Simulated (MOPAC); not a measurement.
# MNDOD run of CH5BClN (SMILES CNBCl)

What is the adiabatic ionisation energy of CH5BClN at MNDOD? 

The results are computed with MOPAC 23.2.5.

3 further runs of the same task are left out: 1 that didn't finish, 2 set aside as unsound or not needed.

## (1) The system as given

The species is CH5BClN (9 atoms), meant as a singlet with charge 0. SMILES: `CNBCl`. All atoms were displaced at random from a relaxed shape. The run starts from this shape.

Bond lengths: C1–N2 1.448 Å, N2–B3 1.384 Å, B3–Cl4 1.773 Å, C1–H5 1.078 Å, C1–H6 1.077 Å, C1–H7 1.107 Å, N2–H8 1.003 Å, B3–H9 1.191 Å. Some angles: C1–N2–B3 126.9°, N2–B3–Cl4 119.0°, C1–N2–H8 115.1°, B3–N2–H8 118.0°, N2–C1–H5 111.8°, N2–C1–H6 111.3°, N2–C1–H7 107.7°, N2–B3–H9 119.8°, Cl4–B3–H9 121.2°, H5–C1–H6 109.8°.

## (2) A geometry optimisation at MNDOD

Contents of run.mop:

```
GRADIENTS GNORM=0.01 PRECISE DISP CYCLES=300 MNDOD AUX(PRECISION=9) THREADS=1
CH5BClN, MNDOD

C 0.505794 1 0.483461 1 -0.982020 1
N -0.403520 1 -0.227580 1 -0.107463 1
B -0.267515 1 -0.417111 1 1.256879 1
Cl -1.514625 1 -1.328941 1 2.126744 1
H 0.911502 1 -0.160389 1 -1.745577 1
H 0.026603 1 1.333008 1 -1.438397 1
H 1.353145 1 0.842692 1 -0.367113 1
H -1.210788 1 -0.615413 1 -0.558107 1
H 0.685144 1 0.020355 1 1.823190 1
```

On the command line:

```console
$ mopac run.mop
```

run.out:

```text
MOPAC v23.2.5
MNDOD CALCULATION RESULTS
[...]
 *  GNORM      - EXIT WHEN GRADIENT NORM DROPS BELOW 0.010
[...]
           Empirical Formula: C H5 N B Cl  =     9 atoms
      MOLECULAR POINT GROUP   :   Cs
[...]
 CYCLE:     1 TIME:   0.000 TIME LEFT:  2.00D  GRAD.:    78.078 HEAT: -57.52581
[...]
 CYCLE:    34 TIME:   0.000 TIME LEFT:  2.00D  GRAD.:     0.005 HEAT: -60.36936
[...]
     SCF FIELD WAS ACHIEVED
[...]
                              SUM =        -60.36936 KCAL/MOL = FINAL HEAT OF FORMATION
          TOTAL ENERGY            =       -743.57891 EV
          ELECTRONIC ENERGY       =      -2122.53520 EV
          CORE-CORE REPULSION     =       1378.95629 EV
          COSMO AREA              =        111.97 SQUARE ANGSTROMS
          COSMO VOLUME            =         95.67 CUBIC ANGSTROMS
          GRADIENT NORM           =          0.00536          =       0.00179 PER ATOM
          IONIZATION POTENTIAL    =         10.483039 EV
          HOMO LUMO ENERGIES (EV) =        -10.483  1.440
          NO. OF FILLED LEVELS    =         12
          MOLECULAR WEIGHT        =         77.3202         POINT GROUP:  Cs
[...]
                             CARTESIAN COORDINATES
   1    C        0.513100941     0.484279476    -0.970203045
   2    N       -0.411489465    -0.232695796    -0.100026912
   3    B       -0.270715054    -0.427241070     1.270926919
   4   Cl       -1.503043016    -1.319816313     2.117549116
   5    H        0.897663842    -0.192222187    -1.769500724
   6    H       -0.003613133     1.340942709    -1.463698633
   7    H        1.383220954     0.882986889    -0.404609911
   8    H       -1.205691840    -0.598760853    -0.591018420
   9    H        0.640299916    -0.017389868     1.882837351
           Empirical Formula: C H5 N B Cl  =     9 atoms
      MOLECULAR POINT GROUP   :   Cs
[...]
              NET ATOMIC CHARGES AND DIPOLE CONTRIBUTIONS
  ATOM NO.   TYPE          CHARGE      No. of ELECS.   s-Pop       p-Pop       d-Pop
    1          C           0.196684        3.8033     1.21749     2.58582
    2          N          -0.294427        5.2944     1.44442     3.85000
    3          B          -0.033047        3.0330     1.18007     1.85298
    4         Cl          -0.060127        7.0601     1.92988     5.09963     0.03062
    5          H          -0.009012        1.0090     1.00901
    6          H          -0.008974        1.0090     1.00897
    7          H           0.013607        0.9864     0.98639
    8          H           0.171066        0.8289     0.82893
    9          H           0.024229        0.9758     0.97577
 DIPOLE           X         Y         Z       TOTAL
 POINT-CHG.     0.679     0.750    -1.742     2.014
 HYBRID        -0.051     0.087    -0.582     0.591
 SUM            0.628     0.837    -2.324     2.548
[...]
 * JOB ENDED NORMALLY *
[...]
```

It took 0.14 s on 1 thread of Arm Neoverse N1, shared host.

The path in brief:

| step | energy from the first frame kept (eV) | largest force (eV/Å) |
| --- | --- | --- |
| 0 | 0.0000 | 1.6001 |
| 2 | -0.0665 | 2.2727 |
| 4 | -0.0902 | 1.0614 |
| 6 | -0.1072 | 0.9203 |
| 8 | -0.1195 | 0.3582 |
| 10 | -0.1219 | 0.1090 |
| 12 | -0.1227 | 0.1427 |
| 14 | -0.1230 | 0.0556 |
| 16 | -0.1232 | 0.0206 |
| 18 | -0.1233 | 0.0049 |
| 20 | -0.1233 | 0.0015 |
| 22 | -0.1233 | 0.0007 |
| 24 | -0.1233 | 0.0005 |
| 26 | -0.1233 | 0.0006 |
| 28 | -0.1233 | 0.0006 |
| 30 | -0.1233 | 0.0004 |
| 32 | -0.1233 | 0.0006 |
| 33 | -0.1233 | 0.0001 |

After the run. Bond lengths: C1–N2 1.458 Å, N2–B3 1.392 Å, B3–Cl4 1.741 Å, C1–H5 1.116 Å, C1–H6 1.116 Å, C1–H7 1.112 Å, N2–H8 1.003 Å, B3–H9 1.171 Å. Some angles: C1–N2–B3 126.3°, N2–B3–Cl4 118.6°, C1–N2–H8 112.9°, B3–N2–H8 120.8°, N2–C1–H5 110.4°, N2–C1–H6 110.4°, N2–C1–H7 111.7°, N2–B3–H9 123.0°, Cl4–B3–H9 118.4°, H5–C1–H6 108.0°.

## (3) The doublet cation: a structure relaxation at MNDOD

Contents of ch5bcln.mop:

```
MNDOD GNORM=0.05 CYCLES=300 CHARGE=1 DISP UHF AUX(PRECISION=9) THREADS=1
job CH5BClN

C 0.513101 1 0.484279 1 -0.970203 1
N -0.411489 1 -0.232696 1 -0.100027 1
B -0.270715 1 -0.427241 1 1.270927 1
Cl -1.503043 1 -1.319816 1 2.117549 1
H 0.897664 1 -0.192222 1 -1.769501 1
H -0.003613 1 1.340943 1 -1.463699 1
H 1.383221 1 0.882987 1 -0.404610 1
H -1.205692 1 -0.598761 1 -0.591018 1
H 0.640300 1 -0.017390 1 1.882837 1
```

On the command line:

```console
$ mopac ch5bcln.mop
```

ch5bcln.out:

```text
MOPAC v23.2.5
MNDOD CALCULATION RESULTS
[...]
 *  GNORM      - EXIT WHEN GRADIENT NORM DROPS BELOW 0.050
[...]
           Empirical Formula: C H5 N B Cl  =     9 atoms
      MOLECULAR POINT GROUP   :   Cs
[...]
 CYCLE:     1 TIME:   0.031 TIME LEFT:  2.00D  GRAD.:   135.802 HEAT:  171.0820
[...]
 CYCLE:    19 TIME:   0.008 TIME LEFT:  2.00D  GRAD.:     0.050 HEAT:  164.0249
[...]
     SCF FIELD WAS ACHIEVED
[...]
                              SUM =        164.02487 KCAL/MOL = FINAL HEAT OF FORMATION
          TOTAL ENERGY            =       -733.84844 EV
          ELECTRONIC ENERGY       =      -2104.27093 EV
          CORE-CORE REPULSION     =       1370.42248 EV
          COSMO AREA              =        112.73 SQUARE ANGSTROMS
          COSMO VOLUME            =         96.48 CUBIC ANGSTROMS
          GRADIENT NORM           =          0.04987          =       0.01662 PER ATOM
          IONIZATION POTENTIAL    =         16.133907 EV
          ALPHA SOMO LUMO (EV)    =        -16.243 -5.151
          BETA  SOMO LUMO (EV)    =        -16.134 -8.599
          NO. OF ALPHA ELECTRONS  =         12
          NO. OF BETA  ELECTRONS  =         11
          MOLECULAR WEIGHT        =         77.3202         POINT GROUP:  Cs
[...]
                             CARTESIAN COORDINATES
   1    C        0.524442978     0.492853022    -0.977062194
   2    N       -0.420798992    -0.231281315    -0.141192289
   3    B       -0.289312250    -0.454821895     1.351823879
   4   Cl       -1.493439276    -1.312717178     2.114483969
   5    H        0.894831770    -0.193266637    -1.781727508
   6    H       -0.009562103     1.344747784    -1.471629648
   7    H        1.385280839     0.880513840    -0.390251805
   8    H       -1.221124835    -0.600591549    -0.642652618
   9    H        0.661953861    -0.002494587     1.870652731
           Empirical Formula: C H5 N B Cl  =     9 atoms
      MOLECULAR POINT GROUP   :   Cs
[...]
              NET ATOMIC CHARGES AND DIPOLE CONTRIBUTIONS
  ATOM NO.   TYPE          CHARGE      No. of ELECS.   s-Pop       p-Pop       d-Pop
    1          C           0.086692        3.9133     1.24239     2.67092
    2          N           0.040676        4.9593     1.52978     3.42954
    3          B          -0.058967        3.0590     1.24141     1.81756
    4         Cl           0.335780        6.6642     1.92490     4.70797     0.03134
    5          H           0.100637        0.8994     0.89936
    6          H           0.100613        0.8994     0.89939
    7          H           0.084140        0.9159     0.91586
    8          H           0.216473        0.7835     0.78353
    9          H           0.093956        0.9060     0.90604
 DIPOLE           X         Y         Z       TOTAL
 POINT-CHG.     1.177     1.399    -3.523     3.969
 HYBRID        -0.176     0.028    -0.657     0.680
 SUM            1.001     1.427    -4.179     4.528
[...]
                    (S**2)  =    0.765189
[...]
 * JOB ENDED NORMALLY *
[...]
```

It took 0.14 s on 1 thread of Arm Neoverse N1, shared host.

Step by step:

| step | energy from the first frame kept (eV) | largest force (eV/Å) |
| --- | --- | --- |
| 0 | 0.0000 | 4.6285 |
| 1 | -0.2564 | 1.7265 |
| 2 | -0.2861 | 0.8987 |
| 3 | -0.3018 | 0.3095 |
| 4 | -0.3034 | 0.2796 |
| 5 | -0.3048 | 0.1840 |
| 6 | -0.3052 | 0.1458 |
| 7 | -0.3058 | 0.0818 |
| 8 | -0.3058 | 0.0921 |
| 9 | -0.3059 | 0.0453 |
| 10 | -0.3060 | 0.0322 |
| 11 | -0.3060 | 0.0086 |
| 12 | -0.3060 | 0.0131 |
| 13 | -0.3060 | 0.0232 |
| 14 | -0.3060 | 0.0126 |
| 15 | -0.3060 | 0.0061 |
| 16 | -0.3060 | 0.0093 |
| 17 | -0.3060 | 0.0024 |
| 18 | -0.3060 | 0.0010 |

After the run. Bond lengths: C1–N2 1.455 Å, N2–B3 1.515 Å, B3–Cl4 1.664 Å, C1–H5 1.120 Å, C1–H6 1.120 Å, C1–H7 1.112 Å, N2–H8 1.014 Å, B3–H9 1.174 Å. Some angles: C1–N2–B3 125.7°, N2–B3–Cl4 117.7°, C1–N2–H8 114.2°, B3–N2–H8 120.1°, N2–C1–H5 108.8°, N2–C1–H6 108.8°, N2–C1–H7 111.9°, N2–B3–H9 116.7°, Cl4–B3–H9 125.6°, H5–C1–H6 107.8°.

## (4) Outcome

At MNDOD:

| quantity | value |
| --- | --- |
| run 1, MNDOD: total energy at the end | -27.32602 Eh |
| run 1, MNDOD: dipole moment | 2.55 D |
| run 1, MNDOD: HOMO energy | -10.48 eV |
| run 1, MNDOD: LUMO energy | 1.44 eV |
| run 1, MNDOD: HOMO–LUMO gap | 11.92 eV |
| run 1, MNDOD: heat of formation | -60.4 kcal/mol |
| doublet cation: total energy at the end | -26.96843 Eh |
| doublet cation: HOMO energy (over α and β) | -16.13 eV |
| doublet cation: LUMO energy (over α and β) | -8.60 eV |
| doublet cation: heat of formation | 164.0 kcal/mol |
| doublet cation: ⟨S²⟩ | 0.765 |
| adiabatic ionisation energy (to the doublet cation, no zero-point term) | 9.731 eV |

**Reading.** The adiabatic ionisation energy (to the doublet cation, no zero-point term) is 9.73 eV (224 kcal/mol). The optimisation (run 1, MNDOD) took 33 steps and changed the energy by -0.123 eV. The optimisation (doublet cation) took 18 steps and changed the energy by -0.306 eV.
